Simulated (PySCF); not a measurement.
# How the numerical set-up moves the result for GaN (triplet), part 2 of 2

PySCF 2.14.0; each run moves one setting of the base script, with the edits that it forces.

### Step 6. Def2-svpd

Edit 4 changes basis set: cc-pvdz → def2-svpd.

Input file input.py:

```python
from pyscf import gto, scf

mol = gto.M(
    atom='Ga 0 0 0; N 0 0 1.86',
    basis='def2-svpd',
    charge=0,
    spin=2,
    verbose=4,
)
mf = scf.UHF(mol)
mf.kernel()
mf.stability(internal=True, external=True)
mf.dip_moment()
print('orbital energies (hartree):', [e[max(0, n-3):n+3].round(4) for e, n in zip(mf.mo_energy, mol.nelec)])
```

Command:

```console
$ OMP_NUM_THREADS=1 python input.py
```

Standard output:

```text
PySCF version 2.14.0

[INPUT] verbose = 4
[INPUT] num. atoms = 2
[INPUT] num. electrons = 38
[INPUT] charge = 0
[INPUT] spin (= nelec alpha-beta = 2S) = 2
[INPUT] symmetry False subgroup None
[INPUT] Mole.unit = angstrom
[INPUT] Symbol           X                Y                Z      unit          X                Y                Z       unit  Magmom
[INPUT]  1 Ga     0.000000000000   0.000000000000   0.000000000000 AA    0.000000000000   0.000000000000   0.000000000000 Bohr   0.0
[INPUT]  2 N      0.000000000000   0.000000000000   1.860000000000 AA    0.000000000000   0.000000000000   3.514890591691 Bohr   0.0

nuclear repulsion = 61.737341274
number of shells = 22
number of NR pGTOs = 110
number of NR cGTOs = 58
basis = def2-svpd
ecp = {}

******** <class 'pyscf.scf.uhf.UHF'> ********
method = UHF
initial guess = minao
damping factor = 0
level_shift factor = 0
DIIS = <class 'pyscf.scf.diis.CDIIS'>
diis_start_cycle = 1
diis_space = 8
diis_damp = 0
SCF conv_tol = 1e-09
SCF conv_tol_grad = None
SCF max_cycles = 50
direct_scf = True
direct_scf_tol = 1e-13
number electrons alpha = 20  beta = 18
Set gradient conv threshold to 3.16228e-05
init E= -1976.40290885297
[... the frontier-level lines of each cycle are left out ...]

cycle= 1 E= -1977.25329136781  delta_E= -0.85  |g|= 0.198  |ddm|= 1.22
cycle= 2 E= -1977.2876630836  delta_E= -0.0344  |g|= 0.141  |ddm|= 0.41
cycle= 3 E= -1977.29975015845  delta_E= -0.0121  |g|= 0.0524  |ddm|= 0.174
cycle= 4 E= -1977.30653710931  delta_E= -0.00679  |g|= 0.0314  |ddm|= 0.146
cycle= 5 E= -1977.31048841724  delta_E= -0.00395  |g|= 0.0188  |ddm|= 0.127
cycle= 6 E= -1977.31197337944  delta_E= -0.00148  |g|= 0.0124  |ddm|= 0.078
cycle= 7 E= -1977.31255842376  delta_E= -0.000585  |g|= 0.00616  |ddm|= 0.0535
cycle= 8 E= -1977.31273783265  delta_E= -0.000179  |g|= 0.00257  |ddm|= 0.0373
cycle= 9 E= -1977.31276608692  delta_E= -2.83e-05  |g|= 0.0018  |ddm|= 0.00985
cycle= 10 E= -1977.31278892397  delta_E= -2.28e-05  |g|= 0.00111  |ddm|= 0.0112
cycle= 11 E= -1977.31280088658  delta_E= -1.2e-05  |g|= 0.000391  |ddm|= 0.0119
cycle= 12 E= -1977.31280210401  delta_E= -1.22e-06  |g|= 0.000144  |ddm|= 0.0041
cycle= 13 E= -1977.31280221542  delta_E= -1.11e-07  |g|= 4.14e-05  |ddm|= 0.00126
cycle= 14 E= -1977.3128022204  delta_E= -4.98e-09  |g|= 1.39e-05  |ddm|= 0.000228
cycle= 15 E= -1977.31280222088  delta_E= -4.76e-10  |g|= 6.72e-06  |ddm|= 7.31e-05
Extra cycle  E= -1977.31280222094  delta_E= -6.23e-11  |g|= 3.88e-06  |ddm|= 1.14e-05
converged SCF energy = -1977.31280222094  <S^2> = 2.105814  2S+1 = 3.0697322
uhf_internal: lowest eigs of H = [-4.95439447e-02  2.56064932e-06  9.04270565e-02]
<class 'pyscf.scf.uhf.UHF'> wavefunction has an internal instability
uhf_real2complex: lowest eigs of H = [-0.00796454  0.00721979  0.15192899]
<class 'pyscf.scf.uhf.UHF'> wavefunction has an real -> complex instability
uhf_external: lowest eigs of H = [1.30626625e-05 1.94493682e-02 2.96636475e-02]
<class 'pyscf.scf.uhf.UHF'> wavefunction is stable in the UHF/UKS -> GHF/GKS stability analysis
Dipole moment(X, Y, Z, Debye):  0.00000, -0.00000, -1.97588
orbital energies (hartree): [array([-0.5151, -0.4503, -0.362 ,  0.0432,  0.0553,  0.0676]), array([-0.8146, -0.3828, -0.3221,  0.0122,  0.0287,  0.063 ])]
```

It took 3.1 s on 1 thread of Arm Neoverse V1, shared host.

Result: E(SCF) = -1977.312802 Eh (+7.1918 eV from the base), 15 cycles, ⟨S²⟩ = 2.106, μ = 1.98 D, internal unstable; real -> complex unstable; UHF/UKS -> GHF/GKS stable.

### Step 7. Lanl2dz (core potential on)

Edit 5 changes basis set: cc-pvdz → lanl2dz; core potential: off → on. The core potential changes with it: totals don't compare.

Input file input.py:

```python
from pyscf import gto, scf

mol = gto.M(
    atom='Ga 0 0 0; N 0 0 1.86',
    basis='lanl2dz',
    ecp={'Ga': 'lanl2dz'},
    charge=0,
    spin=2,
    verbose=4,
)
mf = scf.UHF(mol)
mf.kernel()
mf.stability(internal=True, external=True)
mf.dip_moment()
print('orbital energies (hartree):', [e[max(0, n-3):n+3].round(4) for e, n in zip(mf.mo_energy, mol.nelec)])
```

Command:

```console
$ OMP_NUM_THREADS=1 python input.py
```

Standard output:

```text
PySCF version 2.14.0

[INPUT] verbose = 4
[INPUT] num. atoms = 2
[INPUT] num. electrons = 10
[INPUT] charge = 0
[INPUT] spin (= nelec alpha-beta = 2S) = 2
[INPUT] symmetry False subgroup None
[INPUT] Mole.unit = angstrom
[INPUT] Symbol           X                Y                Z      unit          X                Y                Z       unit  Magmom
[INPUT]  1 Ga     0.000000000000   0.000000000000   0.000000000000 AA    0.000000000000   0.000000000000   0.000000000000 Bohr   0.0
[INPUT]  2 N      0.000000000000   0.000000000000   1.860000000000 AA    0.000000000000   0.000000000000   3.514890591691 Bohr   0.0

nuclear repulsion = 5.9745814136129
number of shells = 9
number of NR pGTOs = 37
number of NR cGTOs = 17
basis = lanl2dz
ecp = {'Ga': 'lanl2dz'}

******** <class 'pyscf.scf.uhf.UHF'> ********
method = UHF
initial guess = minao
damping factor = 0
level_shift factor = 0
DIIS = <class 'pyscf.scf.diis.CDIIS'>
diis_start_cycle = 1
diis_space = 8
diis_damp = 0
SCF conv_tol = 1e-09
SCF conv_tol_grad = None
SCF max_cycles = 50
direct_scf = True
direct_scf_tol = 1e-13
number electrons alpha = 6  beta = 4
Set gradient conv threshold to 3.16228e-05
init E= -45.9805756218872
[... the frontier-level lines of each cycle are left out ...]

cycle= 1 E= -56.1672452910254  delta_E= -10.2  |g|= 0.358  |ddm|= 1.89
cycle= 2 E= -56.2002080374923  delta_E= -0.033  |g|= 0.394  |ddm|= 0.848
cycle= 3 E= -56.2996209424274  delta_E= -0.0994  |g|= 0.068  |ddm|= 0.341
cycle= 4 E= -56.3142014038111  delta_E= -0.0146  |g|= 0.0492  |ddm|= 0.187
cycle= 5 E= -56.3264835384907  delta_E= -0.0123  |g|= 0.026  |ddm|= 0.229
cycle= 6 E= -56.329675662295  delta_E= -0.00319  |g|= 0.0182  |ddm|= 0.114
cycle= 7 E= -56.3308663746881  delta_E= -0.00119  |g|= 0.00781  |ddm|= 0.136
cycle= 8 E= -56.3310035670192  delta_E= -0.000137  |g|= 0.0041  |ddm|= 0.0411
cycle= 9 E= -56.3310769719264  delta_E= -7.34e-05  |g|= 0.00216  |ddm|= 0.0227
cycle= 10 E= -56.3311193731113  delta_E= -4.24e-05  |g|= 0.00115  |ddm|= 0.017
cycle= 11 E= -56.3311334312458  delta_E= -1.41e-05  |g|= 0.000347  |ddm|= 0.0121
cycle= 12 E= -56.3311344853139  delta_E= -1.05e-06  |g|= 7.51e-05  |ddm|= 0.00373
cycle= 13 E= -56.3311345161296  delta_E= -3.08e-08  |g|= 2.27e-05  |ddm|= 0.000665
cycle= 14 E= -56.3311345174094  delta_E= -1.28e-09  |g|= 5.39e-06  |ddm|= 0.000122
cycle= 15 E= -56.3311345175576  delta_E= -1.48e-10  |g|= 1.83e-06  |ddm|= 3.67e-05
Extra cycle  E= -56.3311345175647  delta_E= -7.14e-12  |g|= 9.59e-07  |ddm|= 5.01e-06
converged SCF energy = -56.3311345175647  <S^2> = 2.1092668  2S+1 = 3.071981
uhf_internal: lowest eigs of H = [-3.18287454e-02  1.10366710e-05  1.10668615e-01]
<class 'pyscf.scf.uhf.UHF'> wavefunction has an internal instability
uhf_real2complex: lowest eigs of H = [-0.00725354  0.00058641  0.15145126]
<class 'pyscf.scf.uhf.UHF'> wavefunction has an real -> complex instability
uhf_external: lowest eigs of H = [6.33874933e-06 3.16094783e-02 3.75538551e-02]
<class 'pyscf.scf.uhf.UHF'> wavefunction is stable in the UHF/UKS -> GHF/GKS stability analysis
Dipole moment(X, Y, Z, Debye): -0.00000, -0.00000, -2.13024
orbital energies (hartree): [array([-0.5124, -0.457 , -0.3607,  0.04  ,  0.0523,  0.1335]), array([-0.8354, -0.3828, -0.3073,  0.0064,  0.0641,  0.0661])]
```

Wall time 0.91 s (1 thread of Arm Neoverse V1, shared host).

This run: E(SCF) = -56.331135 Eh, 15 cycles, ⟨S²⟩ = 2.109, μ = 2.13 D, internal unstable; real -> complex unstable; UHF/UKS -> GHF/GKS stable.

### Step 8. Jorge-dzp

Edit 6 changes basis set: cc-pvdz → jorge-dzp.

Input file input.py:

```python
from pyscf import gto, scf

mol = gto.M(
    atom='Ga 0 0 0; N 0 0 1.86',
    basis='jorge-dzp',
    charge=0,
    spin=2,
    verbose=4,
)
mf = scf.UHF(mol)
mf.kernel()
mf.stability(internal=True, external=True)
mf.dip_moment()
print('orbital energies (hartree):', [e[max(0, n-3):n+3].round(4) for e, n in zip(mf.mo_energy, mol.nelec)])
```

Command:

```console
$ OMP_NUM_THREADS=1 python input.py
```

Standard output:

```text
PySCF version 2.14.0

[INPUT] verbose = 4
[INPUT] num. atoms = 2
[INPUT] num. electrons = 38
[INPUT] charge = 0
[INPUT] spin (= nelec alpha-beta = 2S) = 2
[INPUT] symmetry False subgroup None
[INPUT] Mole.unit = angstrom
[INPUT] Symbol           X                Y                Z      unit          X                Y                Z       unit  Magmom
[INPUT]  1 Ga     0.000000000000   0.000000000000   0.000000000000 AA    0.000000000000   0.000000000000   0.000000000000 Bohr   0.0
[INPUT]  2 N      0.000000000000   0.000000000000   1.860000000000 AA    0.000000000000   0.000000000000   3.514890591691 Bohr   0.0

nuclear repulsion = 61.737341274
number of shells = 24
number of NR pGTOs = 112
number of NR cGTOs = 58
basis = jorge-dzp
ecp = {}

******** <class 'pyscf.scf.uhf.UHF'> ********
method = UHF
initial guess = minao
damping factor = 0
level_shift factor = 0
DIIS = <class 'pyscf.scf.diis.CDIIS'>
diis_start_cycle = 1
diis_space = 8
diis_damp = 0
SCF conv_tol = 1e-09
SCF conv_tol_grad = None
SCF max_cycles = 50
direct_scf = True
direct_scf_tol = 1e-13
number electrons alpha = 20  beta = 18
Set gradient conv threshold to 3.16228e-05
init E= -1974.87787143241
[... the frontier-level lines of each cycle are left out ...]

cycle= 1 E= -1977.47563142542  delta_E= -2.6  |g|= 0.557  |ddm|= 1.28
cycle= 2 E= -1977.51088638357  delta_E= -0.0353  |g|= 0.273  |ddm|= 0.466
cycle= 3 E= -1977.53081011311  delta_E= -0.0199  |g|= 0.0866  |ddm|= 0.207
cycle= 4 E= -1977.53701585724  delta_E= -0.00621  |g|= 0.037  |ddm|= 0.108
cycle= 5 E= -1977.54223613871  delta_E= -0.00522  |g|= 0.0189  |ddm|= 0.153
cycle= 6 E= -1977.54372640357  delta_E= -0.00149  |g|= 0.0107  |ddm|= 0.0818
cycle= 7 E= -1977.54424244357  delta_E= -0.000516  |g|= 0.00409  |ddm|= 0.0671
cycle= 8 E= -1977.54428779009  delta_E= -4.53e-05  |g|= 0.00222  |ddm|= 0.0161
cycle= 9 E= -1977.54430660093  delta_E= -1.88e-05  |g|= 0.00144  |ddm|= 0.00895
cycle= 10 E= -1977.54432139993  delta_E= -1.48e-05  |g|= 0.000766  |ddm|= 0.00952
cycle= 11 E= -1977.54432662767  delta_E= -5.23e-06  |g|= 0.000261  |ddm|= 0.00768
cycle= 12 E= -1977.5443270789  delta_E= -4.51e-07  |g|= 8.05e-05  |ddm|= 0.00244
cycle= 13 E= -1977.54432709719  delta_E= -1.83e-08  |g|= 1.8e-05  |ddm|= 0.000512
cycle= 14 E= -1977.54432709789  delta_E= -6.98e-10  |g|= 4.91e-06  |ddm|= 7.78e-05
Extra cycle  E= -1977.54432709793  delta_E= -3.57e-11  |g|= 2.72e-06  |ddm|= 1.05e-05
converged SCF energy = -1977.54432709793  <S^2> = 2.0725655  2S+1 = 3.0479931
uhf_internal: lowest eigs of H = [-4.95858934e-02  1.57188278e-07  1.07531084e-01]
<class 'pyscf.scf.uhf.UHF'> wavefunction has an internal instability
uhf_real2complex: lowest eigs of H = [-0.01080778  0.00573884  0.1571193 ]
<class 'pyscf.scf.uhf.UHF'> wavefunction has an real -> complex instability
uhf_external: lowest eigs of H = [9.07088932e-07 1.66107071e-02 3.20784751e-02]
<class 'pyscf.scf.uhf.UHF'> wavefunction is stable in the UHF/UKS -> GHF/GKS stability analysis
Dipole moment(X, Y, Z, Debye): -0.00000, -0.00000, -2.10637
orbital energies (hartree): [array([-0.504 , -0.437 , -0.3569,  0.0546,  0.0673,  0.1721]), array([-0.8243, -0.3844, -0.3177,  0.0196,  0.0631,  0.0772])]
```

It took 3.6 s on 1 thread of Arm Neoverse V1, shared host.

This run: E(SCF) = -1977.544327 Eh (+0.8916 eV from the base), 14 cycles, ⟨S²⟩ = 2.073, μ = 2.11 D, internal unstable; real -> complex unstable; UHF/UKS -> GHF/GKS stable.

### Step 9. All runs together

What follows sums up all 2 parts.

```tsv
run	E(SCF) (hartree)	from base (eV)	cycles	gap, α spin (eV)	SCF dipole (D)	functions	after the SCF
base	-1977.577095	0	15	11.08	1.80	41	unstable: internal, real -> complex
spin-free X2C on	-1992.642815	-409.9591	14	11.20	1.84	41	unstable: internal, real -> complex
jorge-dzp-dkh (X2C on)	-1996.491792	not comparable	15	11.38	2.23	58	unstable: internal, real -> complex
Cartesian functions on	-1977.577665	-0.0155	15	11.08	1.81	44	unstable: internal, real -> complex
def2-svpd	-1977.312802	+7.1918	15	11.03	1.98	58	unstable: internal, real -> complex
lanl2dz (core potential on)	-56.331135	not comparable	15	10.90	2.13	17	unstable: internal, real -> complex
jorge-dzp	-1977.544327	+0.8916	14	11.20	2.11	58	unstable: internal, real -> complex
```

Wall time on 1 thread of Arm Neoverse V1, shared host, start-up included: base 1.6 s; spin-free X2C on 1.6 s; jorge-dzp-dkh (X2C on) 3.5 s; Cartesian functions on 1.7 s; def2-svpd 3.1 s; lanl2dz (core potential on) 0.91 s; jorge-dzp 3.6 s.

In words: Of the runs whose energies can be compared, “spin-free X2C on” moves the SCF energy most (-409.959 eV). Scalar relativity lowers the total energy by 409.96 eV, nearly all of it in the inner shells; a basis contracted without relativity catches only part of it. def2-svpd (58 functions) gives an energy 7.19 eV higher than cc-pvdz (41); size alone doesn't order basis sets of different families. jorge-dzp (58 functions) gives an energy 0.89 eV higher than cc-pvdz (41); size alone doesn't order basis sets of different families.
